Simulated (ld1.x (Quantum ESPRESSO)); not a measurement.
**Pseudopotential generation for arsenic: ultrasoft, PBE**

Aim: build the potential from the settings below, then test how well it stands in for the atom: other configurations, scattering, ghost states and the plane-wave cutoff that it needs.

Method: ld1.x (Quantum ESPRESSO) 7.5, PBE, scalar-relativistic.

### Step 1. The design

The settings as typed:

- element: arsenic (As, Z = 33)
- type: ultrasoft
- frozen core: [Ar]
- valence charge: 15
- reference configuration: 3d10 4s2 4p2.5 (charge +0.5)
- partial waves: 4s (bound): rcut 1.15, rcutus 1.55 bohr; 4s channel at 1.1 Ry: rcut 1.15, rcutus 1.55 bohr; 4p (bound): rcut 2.30, rcutus 2.40 bohr; 4p channel at 3.2 Ry: rcut 2.30, rcutus 2.40 bohr; 3d (bound): rcut 1.00, rcutus 1.15 bohr; 3d channel at 1.55 Ry: rcut 1.00, rcutus 1.15 bohr
- local potential: all-electron potential smoothed inside 1.55 bohr (lloc = -2)
- core correction: not asked for
- augmentation charge: PSQ, inside the norm-conserving radii

The nodes and maxima of the atom's own shells, from an earlier all-electron run, set the scale for the radii.

All-electron outer shells of the reference configuration (PBE, scalar-relativistic, ld1.x):

| shell | level (eV) | outermost node (bohr) | outermost maximum (bohr) |
| --- | --- | --- | --- |
| 3s | -194.93 | 0.25 | 0.52 |
| 3p | -138.31 | 0.22 | 0.52 |
| 3d | -45.27 | – | 0.47 |
| 4s | -18.74 | 0.73 | 1.61 |
| 4p | -9.09 | 0.78 | 1.95 |

### Step 2. Generating the potential

File As.in:

```
 &input
   title='As', zed=33., rel=1, dft='PBE', iswitch=3,
   config='[Ar] 3d10 4s2 4p2.5',
   nld=3, rlderiv=2.60, eminld=-5.0, emaxld=5.0, deld=0.02
 /
 &inputp
   pseudotype=3, tm=.true., lloc=-2, rcloc=1.55,
   nlcc=.false.,
   which_augfun='PSQ', rmatch_augfun_nc=.true.,
   file_pseudopw='As.UPF', file_wfcaegen='ae.wfc', file_wfcncgen='nc.wfc', file_beta='beta', file_chi='chi', file_wfcusgen='us.wfc'
 /
6
4S  1  0   2.00   0.00  1.15  1.55  0.0
4S  1  0   0.00   1.10  1.15  1.55  0.0
4P  2  1   2.50   0.00  2.30  2.40  0.0
4P  2  1   0.00   3.20  2.30  2.40  0.0
3D  3  2  10.00   0.00  1.00  1.15  0.0
3D  3  2   0.00   1.55  1.00  1.15  0.0
 &test
   configts(1)='3d10 4s2 4p2.5'
 /
```

Command:

```bash
$ ld1.x < As.in > As.out
```

What the program wrote to As.out (without the banner and most projector matrices):

```text
     Program LD1 v.7.5
     --------------------------- All-electron run ----------------------------

     As
     scalar relativistic calculation

     atomic number is 33.00
     dft =PBE   lsd =0 sic =0 latt =0  beta=0.20 tr2=1.0E-14
     Exchange-correlation= PBE
                           (   1   4   3   4   0   0   0)
     mesh =1209 r(mesh) =  99.83237 a.u. xmin = -7.00 dx = 0.01250
     1 Ry =  13.60569312 eV, c = 137.03599908

     n l     nl                  e(Ry)          e(Ha)          e(eV)
     1 0     1S 1( 2.00)      -861.7127      -430.8564    -11724.1987
     2 0     2S 1( 2.00)      -109.6159       -54.8080     -1491.4004
     2 1     2P 1( 6.00)       -96.1581       -48.0790     -1308.2970
     3 0     3S 1( 2.00)       -14.3274        -7.1637      -194.9341
     3 1     3P 1( 6.00)       -10.1653        -5.0826      -138.3059
     3 2     3D 1(10.00)        -3.3271        -1.6635       -45.2674
     4 0     4S 1( 2.00)        -1.3774        -0.6887       -18.7402
     4 1     4P 1( 2.50)        -0.6683        -0.3341        -9.0922

     final scf error:  4.7E-15 reached in  37 iterations

     Etot =   -4521.355539 Ry,   -2260.677769 Ha,  -61516.175960 eV

     Ekin =    4608.435191 Ry,    2304.217595 Ha,   62700.954985 eV
     Encl =  -10887.462000 Ry,   -5443.731000 Ha, -148131.466859 eV
     Eh   =    1924.643238 Ry,     962.321619 Ha,   26186.105269 eV
     Exc  =    -166.971968 Ry,     -83.485984 Ha,   -2271.769355 eV

     normalization and overlap integrals

     s(1S/1S) =  1.000000  <r> =   0.0455  <r2> =    0.0028  r(max) =   0.0296
     s(2S/2S) =  1.000000  <r> =   0.2028  <r2> =    0.0485  r(max) =   0.1701
     s(2P/2P) =  1.000000  <r> =   0.1772  <r2> =    0.0385  r(max) =   0.1358
     s(3S/3S) =  1.000000  <r> =   0.5983  <r2> =    0.4125  r(max) =   0.5239
     s(3P/3P) =  1.000000  <r> =   0.6171  <r2> =    0.4476  r(max) =   0.5239
     s(3D/3D) =  1.000000  <r> =   0.6779  <r2> =    0.5813  r(max) =   0.4740
     s(4S/4S) =  1.000000  <r> =   1.9081  <r2> =    4.1808  r(max) =   1.6136
     s(4P/4P) =  1.000000  <r> =   2.4206  <r2> =    6.8641  r(max) =   1.9464

     ------------------------ End of All-electron run ------------------------

     --------------------- Generating US pseudopotential ---------------------

      Generating local potential from pseudized AE potential:
      Matching radius rcloc =   1.5500
      Enforcing V''(0)=0 (lloc=-2)

      Local pseudo, rcloc= 1.535 Estimated cut-off energy=    13.31 Ry
      Wfc-us  4S rcutus= 1.535  Estimated cut-off energy=    18.53 Ry
      Wfc-us  4S rcutus= 1.535  Estimated cut-off energy=    22.45 Ry
      Wfc-us  4P rcutus= 2.407  Estimated cut-off energy=    13.40 Ry
      Wfc-us  4P rcutus= 2.407  Estimated cut-off energy=    27.80 Ry
      Wfc-us  3D rcutus= 1.137  Estimated cut-off energy=    91.63 Ry
      Wfc-us  3D rcutus= 1.137  Estimated cut-off energy=   165.07 Ry

     Q pseudized with Bessel functions
     Expected ecutrho=     436.9255 due to l1=  1   l2=  2

     ------------------- End of pseudopotential generation -------------------

     [... the all-electron block is printed once more ...]


     Computing logarithmic derivative in   2.61107
     Computing logarithmic derivative in   2.61107
     Computing the partial wave expansion
     R is outside the sphere for l=    0 j= 0.00
     R is outside the sphere for l=    0 j= 0.00
     R is outside the sphere for l=    1 j= 0.00
     R is outside the sphere for l=    1 j= 0.00
     R is outside the sphere for l=    2 j= 0.00
     R is outside the sphere for l=    2 j= 0.00

     ---------------------- Testing the pseudopotential ----------------------

     As
     scalar relativistic calculation

     atomic number is 33.00   valence charge is 15.00
     dft =PBE   lsd =0 sic =0 latt =0  beta=0.20 tr2=1.0E-14
     mesh =1209 r(mesh) =  99.83237 xmin = -7.00 dx = 0.01250

     n l     nl             e AE (Ry)        e PS (Ry)    De AE-PS (Ry)
     3 2     3D   1(10.00)       -3.32709       -3.32709        0.00000
     1 0     4S   1( 2.00)       -1.37738       -1.37739        0.00001
     2 1     4P   1( 2.50)       -0.66826       -0.66826        0.00000

     eps = 2.1E-15  iter =  4

     Etot =   -4521.355539 Ry,   -2260.677769 Ha,  -61516.175960 eV
     Etotps =  -223.988507 Ry,    -111.994254 Ha,   -3047.518896 eV

     Ekin =      73.087861 Ry,      36.543931 Ha,     994.411011 eV
     Encl =    -431.727508 Ry,    -215.863754 Ha,   -5873.951981 eV
     Ehrt =     194.003488 Ry,      97.001744 Ha,    2639.551924 eV
     Ecxc =     -25.461919 Ry,     -12.730959 Ha,    -346.427052 eV
     Epseu=     -33.890431 Ry,     -16.945215 Ha,    -461.102798 eV

     ---------------------- End of pseudopotential test ----------------------
```

Wall time 1.9 s (1 thread of Neoverse-V1, shared host). This counts the later configuration tests of the new file too.

All-electron and pseudo partial waves u(r) = r·R(r), from the program's wave files:

```csv
r (bohr),4s AE,4s PS
0.120,0.2258,0.0472
0.240,0.0011,0.0978
0.360,-0.3159,0.1546
0.480,-0.3745,0.2193
0.600,-0.2395,0.2924
0.720,-0.0239,0.3725
0.840,0.1999,0.4570
0.960,0.3964,0.5419
1.080,0.5526,0.6223
1.200,0.6670,0.6933
1.320,0.7436,0.7500
1.440,0.7882,0.7887
1.560,0.8069,0.8069
1.680,0.8052,0.8052
1.800,0.7879,0.7879
1.920,0.7591,0.7591
2.040,0.7223,0.7223
2.160,0.6804,0.6804
2.280,0.6354,0.6354
2.400,0.5891,0.5891
2.520,0.5429,0.5429
2.640,0.4978,0.4978
2.760,0.4543,0.4543
2.880,0.4130,0.4130
3.000,0.3741,0.3741
3.120,0.3379,0.3379
```

### Step 3. Testing the new file in other configurations

File As.test.in:

```
 &input
   title='As', zed=33., rel=1, dft='PBE', iswitch=2,
   config='[Ar] 3d10 4s2 4p2.5'
 /
 &test
   file_pseudo='As.UPF', nconf=8,
   configts(1)='3d10 4s2 4p2.5',
   configts(2)='3d10 4s2 4p3',
   configts(3)='3d10 4s2 4p2',
   configts(4)='3d10 4s2 4p1',
   configts(5)='3d10 4s1 4p0',
   configts(6)='3d10 4s0 4p5',
   configts(7)='3d10 4s2 4p0',
   configts(8)='3d10 4s1 4p4'
 /
```

Command:

```bash
$ ld1.x < As.test.in > As.test.out
```

As.test.out, the pseudopotential blocks, each with the warnings that came before it:

```text
     ---------------------- Testing the pseudopotential ----------------------

     As
     scalar relativistic calculation

     atomic number is 33.00   valence charge is 15.00
     dft =PBE   lsd =0 sic =0 latt =0  beta=0.20 tr2=1.0E-14
     mesh =1209 r(mesh) =  99.83237 xmin = -7.00 dx = 0.01250

     n l     nl             e AE (Ry)        e PS (Ry)    De AE-PS (Ry)
     3 2     3D   1(10.00)       -3.32709       -3.32709        0.00000
     1 0     4S   1( 2.00)       -1.37738       -1.37739        0.00001
     2 1     4P   1( 2.50)       -0.66826       -0.66826        0.00000

     eps = 2.1E-15  iter =  4

     Etot =   -4521.355539 Ry,   -2260.677769 Ha,  -61516.175960 eV
     Etotps =  -223.988507 Ry,    -111.994254 Ha,   -3047.518896 eV

     Ekin =      73.087861 Ry,      36.543931 Ha,     994.411011 eV
     Encl =    -431.727508 Ry,    -215.863754 Ha,   -5873.951981 eV
     Ehrt =     194.003488 Ry,      97.001744 Ha,    2639.551924 eV
     Ecxc =     -25.461919 Ry,     -12.730959 Ha,    -346.427052 eV
     Epseu=     -33.890431 Ry,     -16.945215 Ha,    -461.102798 eV

     ---------------------- End of pseudopotential test ----------------------

     ---------------------- Testing the pseudopotential ----------------------

     As
     [...]
     n l     nl             e AE (Ry)        e PS (Ry)    De AE-PS (Ry)
     3 2     3D   1(10.00)       -2.98741       -2.98542       -0.00198
     1 0     4S   1( 2.00)       -1.06528       -1.06500       -0.00028
     2 1     4P   1( 3.00)       -0.38182       -0.38170       -0.00012

     eps = 1.5E-16  iter =  9

     Etot =   -4521.616832 Ry,   -2260.808416 Ha,  -61519.731037 eV
     Etotps =  -224.249797 Ry,    -112.124898 Ha,   -3051.073917 eV
     dEtot_ae =      -0.261293 Ry
     dEtot_ps =      -0.261289 Ry,   Delta E=      -0.000004 Ry

     [...]
     ---------------------- End of pseudopotential test ----------------------

     ---------------------- Testing the pseudopotential ----------------------

     As
     [...]
     n l     nl             e AE (Ry)        e PS (Ry)    De AE-PS (Ry)
     3 2     3D   1(10.00)       -3.70427       -3.70607        0.00180
     1 0     4S   1( 2.00)       -1.71657       -1.71716        0.00059
     2 1     4P   1( 2.00)       -0.98044       -0.98098        0.00054

     eps = 1.5E-15  iter =  9

     Etot =   -4520.944389 Ry,   -2260.472195 Ha,  -61510.581986 eV
     Etotps =  -223.577188 Ry,    -111.788594 Ha,   -3041.922603 eV
     dEtot_ae =       0.411149 Ry
     dEtot_ps =       0.411320 Ry,   Delta E=      -0.000170 Ry

     [...]
     ---------------------- End of pseudopotential test ----------------------

     ---------------------- Testing the pseudopotential ----------------------

     As
     [...]
     n l     nl             e AE (Ry)        e PS (Ry)    De AE-PS (Ry)
     3 2     3D   1(10.00)       -4.55237       -4.55526        0.00289
     1 0     4S   1( 2.00)       -2.45831       -2.46077        0.00246
     2 1     4P   1( 1.00)       -1.66610       -1.66919        0.00309

     eps = 8.6E-16  iter =  9

     Etot =   -4519.627442 Ry,   -2259.813721 Ha,  -61492.664003 eV
     Etotps =  -222.258387 Ry,    -111.129194 Ha,   -3023.979414 eV
     dEtot_ae =       1.728097 Ry
     dEtot_ps =       1.730120 Ry,   Delta E=      -0.002023 Ry

     [...]
     ---------------------- End of pseudopotential test ----------------------

     ---------------------- Testing the pseudopotential ----------------------

     As
     [...]
     n l     nl             e AE (Ry)        e PS (Ry)    De AE-PS (Ry)
     3 2     3D   1(10.00)       -6.65894       -6.66001        0.00107
     1 0     4S   1( 1.00)       -4.18762       -4.18348       -0.00414
     2 1     4P   1( 0.00)       -3.27438       -3.27570        0.00132

     eps = 4.5E-15  iter =  7

     Etot =   -4513.868824 Ry,   -2256.934412 Ha,  -61414.314022 eV
     Etotps =  -216.493740 Ry,    -108.246870 Ha,   -2945.547391 eV
     dEtot_ae =       7.486714 Ry
     dEtot_ps =       7.494767 Ry,   Delta E=      -0.008053 Ry

     [...]
     ---------------------- End of pseudopotential test ----------------------

     Warning: n=3, l=2 expected 0 nodes, found 1
     ---------------------- Testing the pseudopotential ----------------------

     As
     [...]
     n l     nl             e AE (Ry)        e PS (Ry)    De AE-PS (Ry)
     3 2     3D   1(10.00)       -3.22368       -3.24683        0.02315  !
     1 0     4S   1( 0.00)       -1.18898       -1.18734       -0.00164
     2 1     4P   1( 5.00)       -0.47285       -0.47388        0.00103

     eps = 5.1E-15  iter = 17

     Etot =   -4520.216237 Ry,   -2260.108119 Ha,  -61500.674977 eV
     Etotps =  -222.852102 Ry,    -111.426051 Ha,   -3032.057315 eV
     dEtot_ae =       1.139301 Ry
     dEtot_ps =       1.136405 Ry,   Delta E=       0.002896 Ry

     [...]
     ---------------------- End of pseudopotential test ----------------------

     ---------------------- Testing the pseudopotential ----------------------

     As
     [...]
     n l     nl             e AE (Ry)        e PS (Ry)    De AE-PS (Ry)
     3 2     3D   1(10.00)       -5.50623       -5.50238       -0.00384
     1 0     4S   1( 2.00)       -3.26556       -3.26910        0.00354
     2 1     4P   1( 0.00)       -2.41608       -2.42263        0.00655  !

     eps = 7.6E-15  iter =  8

     Etot =   -4517.591313 Ry,   -2258.795657 Ha,  -61464.961066 eV
     Etotps =  -220.217107 Ry,    -110.108554 Ha,   -2996.206379 eV
     dEtot_ae =       3.764225 Ry
     dEtot_ps =       3.771400 Ry,   Delta E=      -0.007175 Ry

     [...]
     ---------------------- End of pseudopotential test ----------------------

     BEWARE! Errors in PS-KS equations
     Warning: n=1, l=0 expected 0 nodes, found 1
     Warning: n=2, l=1 expected 0 nodes, found 1
     ---------------------- Testing the pseudopotential ----------------------

     As
     [...]
     n l     nl             e AE (Ry)        e PS (Ry)    De AE-PS (Ry)
     3 2     3D   1(10.00)       -3.10880       -3.10880        0.00000
     1 0     4S   1( 1.00)       -1.12970       -1.12944       -0.00026
     2 1     4P   1( 4.00)       -0.42908       -0.42881       -0.00028

     eps = 1.3E-23  iter =  4

     Etot =   -4520.924689 Ry,   -2260.462344 Ha,  -61510.313946 eV
     Etotps =   -33.932693 Ry,     -16.966346 Ha,    -461.677805 eV
     dEtot_ae =       0.430850 Ry
     dEtot_ps =     190.055815 Ry,   Delta E=    -189.624965 Ry

     [...]
     ---------------------- End of pseudopotential test ----------------------
```

1 test gave no usable energy difference (3d10 4s1 4p4).

Energies count from the reference configuration 3d10 4s2 4p2.5; the error is all-electron less pseudo. A star marks tests that logged a warning.

| valence configuration | charge | ΔE all-electron (eV) | error AE − PS (meV) |
| --- | --- | --- | --- |
| 3d10 4s2 4p3 | 0 | -3.555 | -0.1 |
| 3d10 4s2 4p2 | +1 | 5.594 | -2.3 |
| 3d10 4s2 4p1 | +2 | 23.512 | -28 |
| 3d10 4s1 4p0 | +4 | 101.862 | -110 |
| 3d10 4s0 4p5 * | 0 | 15.501 | +39 |
| 3d10 4s2 4p0 | +3 | 51.215 | -98 |

### Step 4. Scattering by logarithmic derivatives

Taken from the files of the generation run. The phase is arctan(r·u′/u) with u = r·R, unwrapped, with energies in Ry. A pole is an energy at which the radial function vanishes at the test radius. The pseudo phase is shifted by a multiple of π to meet the all-electron one at the reference energy. Levels narrower than the energy grid can be missing from the poles. The last column is the largest difference on the grid between −1 and +1 Ry.

| channel | radius (bohr) | reference (Ry) | poles AE | poles PS | window around the reference with phases within 0.05 rad (Ry) | largest difference near zero (rad) |
| --- | --- | --- | --- | --- | --- | --- |
| s | 2.61 | -1.38 | -0.68 | -0.68 | the whole range | 0.000 |
| p | 2.61 | -0.67 | 0.49 | 0.48 | the whole range | 0.002 |
| d | 2.61 | -3.33 | -3.32, 2.52 | -3.32, 2.52 | the whole range | 0.001 |

Phases (rad) along the scan:

```csv
E (Ry),p AE,p PS,d AE,d PS
-5.00,1.379,1.378,1.395,1.395
-4.48,1.365,1.364,1.384,1.384
-3.96,1.347,1.345,1.369,1.369
-3.44,1.323,1.321,1.327,1.327
-2.92,1.288,1.287,-1.792,-1.792
-2.40,1.235,1.233,-1.821,-1.821
-1.88,1.135,1.132,-1.856,-1.856
-1.36,0.875,0.872,-1.907,-1.907
-0.84,-0.231,-0.232,-1.992,-1.992
-0.32,-1.254,-1.255,-2.163,-2.163
0.20,-1.503,-1.504,-2.645,-2.645
0.72,-1.613,-1.615,-3.794,-3.794
1.24,-1.691,-1.693,-4.375,-4.375
1.76,-1.767,-1.769,-4.576,-4.576
2.28,-1.867,-1.869,-4.678,-4.678
2.80,-2.047,-2.048,-4.748,-4.748
3.32,-2.521,-2.521,-4.809,-4.808
3.84,-3.636,-3.652,-4.874,-4.873
4.36,-4.237,-4.258,-4.965,-4.963
4.88,-4.445,-4.466,-5.136,-5.130
```

### Step 5. Plane-wave convergence, by spherical Bessel functions

A separate test, outside the generator: the pseudo-atom's Hamiltonian at the reference potential is diagonalised in spherical Bessel functions j_l(qr) that vanish at 20 bohr, with q² up to the cutoff.

All-electron valence levels (Ry): 4s -1.3774, 4p -0.6683, 3d -3.3271. The lowest levels of each channel (Ry) by cutoff; the last column sums, over occupied levels, occupation times the distance from the level at 400 Ry. A positive value at high cutoff is not a bound level.

```csv
cutoff (Ry),s #1,p #1,d #1,f #1,Σ f·Δε (mRy)
8,-1.3427,-0.6626,-0.1409,0.0354,31945.3
15,-1.3746,-0.6682,-0.7902,0.0354,25374.6
25,-1.3770,-0.6683,-2.2039,0.0354,11233.5
35,-1.3773,-0.6683,-2.9217,0.0354,4054.5
50,-1.3774,-0.6683,-3.2521,0.0354,750.8
70,-1.3774,-0.6683,-3.3186,0.0354,85.5
100,-1.3774,-0.6683,-3.3259,0.0354,12.1
120,-1.3774,-0.6683,-3.3264,0.0354,6.9
180,-1.3774,-0.6683,-3.3270,0.0354,1.2
200,-1.3774,-0.6683,-3.3271,0.0354,0.5
260,-1.3774,-0.6683,-3.3271,0.0354,0.2
400,-1.3774,-0.6683,-3.3271,0.0354,0.0
```

The sum stays within 10 mRy from 120 Ry and within 1 mRy from 200 Ry. The sum leaves out empty levels, which can need more. Ghost test: no level below the all-electron spectrum of its channel (s, p, d, f tested).

### Step 6. Summary of results

| quantity | value |
| --- | --- |
| cutoffs for 10 and 1 mRy, occupied levels | 120 Ry and 200 Ry |
| bound ghosts | none found |
| largest test error (AE − PS) | -110 meV, for 3d10 4s1 4p0 (1 test unsolved) |
| largest phase difference near zero energy, channels read | 0.002 rad |
| lowest eigenvalue of the overlap (Bessel basis) | 0.151 (d) |
| density cutoff estimated by the generator | 437 Ry |

**Reading.** By total energies transferability is fair for so large an energy: the largest error is 110 meV on 101.9 eV, for 3d10 4s1 4p0. That test lies far up in energy; among those under 40 eV, nearer to bonding, the largest error is 39 meV. Of the tests 1 gave no usable energy difference, which is a warning in itself. The potential is hard: the looser tolerance needs 120 Ry. The slowest occupied level is 3d: taken alone it needs 120 Ry to come within 1 mRy, against 18 Ry for 4s. No bound ghost shows below the valence levels. Near zero energy the phases of the channels with partial waves agree within 0.002 rad.
